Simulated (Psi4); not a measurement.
# CH6O3Sn (SMILES C[Sn](O)(O)O): SVWN5/def2-SVP (core potential)

Aim: the vertical ionisation energy of CH6O3Sn at SVWN5/def2-SVP (core potential), from 2 runs. Input form: a Python script.

Program for the calculation: Psi4 1.11.

2 further runs of the same task are left out: 2 set aside as unsound or not needed. Runs told in other sessions of the task aren't counted.

### Step 1. The molecule

CH6O3Sn has 11 atoms, charge 0, and is taken as a singlet. SMILES: `C[Sn](O)(O)O`. The shape is that of a PBE0-D4/def2-TZVP optimisation. This is one conformer, not always the lowest.

Bond lengths: C1–Sn2 2.109 Å, Sn2–O3 1.959 Å, Sn2–O4 1.959 Å, Sn2–O5 1.959 Å, C1–H6 1.089 Å, C1–H7 1.089 Å, C1–H8 1.089 Å, O3–H9 0.961 Å, O4–H10 0.961 Å, O5–H11 0.961 Å. Some angles: C1–Sn2–O3 112.6°, C1–Sn2–O4 112.6°, C1–Sn2–O5 112.6°, O3–Sn2–O4 106.2°, O3–Sn2–O5 106.2°, O4–Sn2–O5 106.2°, Sn2–C1–H6 109.0°, Sn2–C1–H7 109.1°, Sn2–C1–H8 109.0°, Sn2–O3–H9 111.8°.

### Step 2. A single-point energy at SVWN5/def2-SVP (core potential)

calc.py

```python
import psi4

psi4.set_memory('2200 MB')
psi4.set_num_threads(1)
psi4.core.set_output_file('psi4.out', False)

m = psi4.geometry("""
0 1
C     -1.634780     0.821450     0.161210
Sn     0.242220    -0.121540    -0.023890
O      0.658370    -1.274060     1.505120
O      1.718000     1.160190    -0.160160
O      0.358560    -1.259930    -1.614460
H     -1.512400     1.751180     0.714920
H     -2.026840     1.031120    -0.832930
H     -2.314250     0.158830     0.695300
H      1.532360    -1.093390     1.861260
H      2.293460     0.964390    -0.904370
H      0.685300    -2.138250    -1.402000
units angstrom
symmetry c1
""")

psi4.set_options({
    'basis': 'def2-SVP',
    'puream': True,
    'e_convergence': 1e-09,
    'd_convergence': 1e-08,
    'scf_type': 'pk',
    'dft_radial_points': 99,
    'dft_spherical_points': 590,
})

result, w = psi4.energy("scf", dft_functional={"name": "SVWN5", "x_functionals": {"LDA_X": {}}, "c_functionals": {"LDA_C_VWN": {}}}, return_wfn=True)
print('E =', round(result, 9))
```

The run is started by

```console
$ python calc.py
```

psi4.out:

```text
[...]
    !!!  WARNING: ECP capability is in beta. Please check occupations closely.  !!!
[...]
  Running in c1 symmetry.
[...]
  Nuclear repulsion =  302.222051701947294
[...]
  Multiplicity = 1
[...]
  Nalpha       = 29
  Nbeta        = 29
[...]
    Number of basis functions: 112
[...]
   @RKS iter   1:  -478.37500832685760   -1.00772e+00   1.23955e-02 ADIIS/DIIS
[...]
   @RKS iter  13:  -479.18236718400919   -4.09273e-12   2.36584e-09 DIIS
[...]
    Orbital Energies [Eh]
    ---------------------
    Doubly Occupied:
       1A    -18.589997     2A    -18.589955     3A    -18.589952
       4A     -9.802714     5A     -4.884750     6A     -3.269987
       7A     -3.269986     8A     -3.267351     9A     -0.965242
      10A     -0.965239    11A     -0.949644    12A     -0.943174
      13A     -0.943173    14A     -0.864842    15A     -0.830468
      16A     -0.830465    17A     -0.632077    18A     -0.481667
      19A     -0.417757    20A     -0.417743    21A     -0.374388
      22A     -0.374383    23A     -0.330564    24A     -0.311468
      25A     -0.280950    26A     -0.280930    27A     -0.245740
      28A     -0.245732    29A     -0.241053
[...]
  @RKS Final Energy:  -479.18236718400919
   => Energetics <=
    Nuclear Repulsion Energy =            302.2220517019472936
    One-Electron Energy =               -1344.8069011437178233
    Two-Electron Energy =                 612.5752081024054405
    DFT Exchange-Correlation Energy =     -49.1727258446441056
    Empirical Dispersion Energy =           0.0000000000000000
    VV10 Nonlocal Energy =                  0.0000000000000000
    Total Energy =                       -479.1823671840091947
[...]
 Multipole Moments:
 ------------------------------------------------------------------------------------
     Multipole            Electronic (a.u.)      Nuclear  (a.u.)        Total (a.u.)
 ------------------------------------------------------------------------------------
 L = 1.  Multiply by 2.5417464519 to convert [e a0] to [Debye]
 Dipole X            :          0.2047544           -0.2015278            0.0032267
 Dipole Y            :         -0.1001558            0.0980447           -0.0021110
 Dipole Z            :         -0.0215100            0.0208691           -0.0006408
 Magnitude           :                                                    0.0039088
[...]
```

The script printed:

```text
E = -479.182367184
```

Run time: 12 s. Hardware: 1 thread of Intel Xeon 6975P-C (Granite Rapids), shared host; peak memory 0.87 GiB.

### Step 3. The doublet cation, same level

ch6o3sn.xyz

```xyz
11
CH6O3Sn
C     -1.634780     0.821450     0.161210
Sn     0.242220    -0.121540    -0.023890
O      0.658370    -1.274060     1.505120
O      1.718000     1.160190    -0.160160
O      0.358560    -1.259930    -1.614460
H     -1.512400     1.751180     0.714920
H     -2.026840     1.031120    -0.832930
H     -2.314250     0.158830     0.695300
H      1.532360    -1.093390     1.861260
H      2.293460     0.964390    -0.904370
H      0.685300    -2.138250    -1.402000
```

calc.py

```python
import psi4

psi4.set_memory(2200000000)
psi4.set_num_threads(1)
psi4.core.set_output_file('psi4.out', False)

with open('ch6o3sn.xyz') as f:
    atoms = ''.join(f.readlines()[2:])
m = psi4.geometry('1 2\n' + atoms + 'symmetry c1\nno_reorient\nno_com')

psi4.set_options({
    'basis': 'def2-SVP',
    'reference': 'uks',
    'puream': True,
    'e_convergence': 1e-09,
    'd_convergence': 1e-08,
    'scf_type': 'pk',
    'dft_radial_points': 99,
    'dft_spherical_points': 590,
    'maxiter': 100,
})

e, wfn = psi4.energy("scf", dft_functional={"name": "SVWN5", "x_functionals": {"LDA_X": {}}, "c_functionals": {"LDA_C_VWN": {}}}, molecule=m, return_wfn=True)
psi4.oeprop(wfn, "DIPOLE", "MAYER_INDICES", "QUADRUPOLE", title="SCF")
print(f'total energy {e:.8f} hartree = {e * 27.211386:.5f} eV')
```

The run is started by

```console
$ python calc.py
```

psi4.out:

```text
[...]
    !!!  WARNING: ECP capability is in beta. Please check occupations closely.  !!!
[...]
  Running in c1 symmetry.
[...]
  Nuclear repulsion =  302.222051701947294
[...]
  Multiplicity = 2
[...]
  Nalpha       = 29
  Nbeta        = 28
[...]
    Number of basis functions: 112
[...]
   @UKS iter   1:  -478.19274617235624   -8.26910e-01   1.05285e-02 DIIS/ADIIS
[...]
   @UKS iter  23:  -478.82766027711142   -4.37126e-11   8.40407e-09 DIIS
[...]
   @S^2 Observed:                7.520766112E-01
[...]
    Orbital Energies [Eh]
    ---------------------
    Alpha Occupied:
       1A    -18.844877     2A    -18.844835     3A    -18.844832
       4A    -10.013356     5A     -5.120829     6A     -3.505608
       7A     -3.505607     8A     -3.504178     9A     -1.203054
      10A     -1.203051    11A     -1.186853    12A     -1.178586
      13A     -1.178585    14A     -1.110731    15A     -1.074874
      16A     -1.074871    17A     -0.836737    18A     -0.712771
      19A     -0.652356    20A     -0.652340    21A     -0.571231
      22A     -0.571226    23A     -0.564933    24A     -0.538779
      25A     -0.526300    26A     -0.526283    27A     -0.491568
      28A     -0.491554    29A     -0.490683
    Alpha Virtual:
[...]
  @UKS Final Energy:  -478.82766027711142
   => Energetics <=
    Nuclear Repulsion Energy =            302.2220517019472936
    One-Electron Energy =               -1331.3679988959329421
    Two-Electron Energy =                 599.1131828242280335
    DFT Exchange-Correlation Energy =     -48.7948959073537978
    Empirical Dispersion Energy =           0.0000000000000000
    VV10 Nonlocal Energy =                  0.0000000000000000
    Total Energy =                       -478.8276602771114199
  UHF NO Occupations:
  HONO-2 :   27  A 1.9996942
  HONO-1 :   28  A 1.9996939
[...]
 Multipole Moments:
 ------------------------------------------------------------------------------------
     Multipole            Electronic (a.u.)      Nuclear  (a.u.)        Total (a.u.)
 ------------------------------------------------------------------------------------
 L = 1.  Multiply by 2.5417464519 to convert [e a0] to [Debye]
 Dipole X            :        -29.7175309           30.3437670            0.6262361
 Dipole Y            :         14.9193632          -15.2344051           -0.3150419
 Dipole Z            :          2.9277685           -2.9898113           -0.0620428
 Magnitude           :                                                    0.7037559
 L = 2.  Multiply by 1.3450342976 to convert [e a0^2] to [Debye ang]
 Quadrupole XX       :       -255.3510408          233.0584661          -22.2925747
 Quadrupole XY       :         28.0786934          -32.5640233           -4.4853299
[...]
```

Standard output:

```text
total energy -478.82766028 hartree = -13029.56429 eV
```

Run time: 31 s. Hardware: 1 thread of Intel Xeon 6975P-C (Granite Rapids), shared host; peak memory 0.88 GiB.

### Step 4. What came out

Level: SVWN5/def2-SVP (core potential).

```
                                          quantity          value
                     singlet CH6O3Sn: total energy  -479.18237 Eh
                    singlet CH6O3Sn: dipole moment         0.01 D
                      singlet CH6O3Sn: HOMO energy       -6.56 eV
                      singlet CH6O3Sn: LUMO energy       -1.53 eV
                    singlet CH6O3Sn: HOMO–LUMO gap        5.03 eV
                      doublet cation: total energy  -478.82766 Eh
doublet cation: HOMO energy (highest over α and β)      -12.96 eV
 doublet cation: LUMO energy (lowest over α and β)      -12.74 eV
                              doublet cation: ⟨S²⟩          0.752
vertical ionisation energy (to the doublet cation)       9.652 eV
```

**Reading.** The vertical ionisation energy comes to 9.65 eV (931 kJ/mol). The negative HOMO energy of the first species, 6.56 eV, lies 3.09 eV below that difference. With no_com the log's rotational constants are taken about the origin, not the centre of mass, so they aren't the molecule's.
